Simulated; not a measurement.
Run this with the DFT code, driven from Python and show what comes out.

The script, `ip.py`:
```python
'''Vertical ionisation energy of H3O4V.'''

import dft as az

SETTINGS = {
    'basis': 'def2-SVPD',
    'xc': 'pbe',
    'dispersion': 'd3bj',
}


def energy(molecule, charge=0, unpaired=0):
    calc = (
        molecule.calculation()
        .basis(gaussian=SETTINGS['basis'])
        .functional(SETTINGS['xc'], dispersion=SETTINGS['dispersion'])
    )
    if charge:
        calc = calc.charge(charge)
    if unpaired:
        calc = calc.spin('collinear', total=unpaired)
    report = calc.run().report
    if report['published_state_doubts']:
        print('  doubts:', report['published_state_doubts'])
    return report['free_energy_ev']


def main() -> None:
    geometry_ang = [
        ('O', (-1.5918, 0.5894, 0.8945)),
        ('V', (-0.1449, 0.2551, 0.0469)),
        ('O', (1.3167, 0.2894, 1.3169)),
        ('O', (0.2528, 1.6046, -1.3636)),
        ('O', (-0.271, -1.5367, -0.7803)),
        ('H', (1.2111, -0.5019, 1.8885)),
        ('H', (-0.4565, 1.378, -2.0594)),
        ('H', (-0.2242, -2.1349, 0.0007)),
    ]
    mol = az.Crystal.molecule()
    for symbol, xyz in geometry_ang:
        mol = mol.atom(symbol, xyz)

    # delta-SCF style differences, no relaxation
    parent = energy(mol, 0, 0)
    cation = energy(mol, 1, 1)
    print(f'E(N)   = {parent:.5f} eV')
    print(f'E(N-1) = {cation:.5f} eV  (1 unpaired)')
    print(f'vertical ionisation energy {cation - parent:.3f} eV')


if __name__ == '__main__':
    main()
```

```console
$ python ip.py
E(N)   = -33905.42418 eV
E(N-1) = -33894.62901 eV  (1 unpaired)
vertical ionisation energy 10.795 eV
```

At this unrelaxed geometry removing an electron costs 10.80 eV.

Reading the output:
- Total energies depend on the basis set; only differences at equal settings carry meaning.
- The geometry is a force-field or estimated start, not a minimum of this method, and the basis set is short of its limit. All parts are taken at fixed geometry, without zero-point energy. At an unrelaxed start these energies can be a whole eV from those at the minimum, and a small affinity can change sign.
- It ran for 57 s on 1 thread of Arm Neoverse V1, with other jobs on the host, peak memory 0.5 GiB.
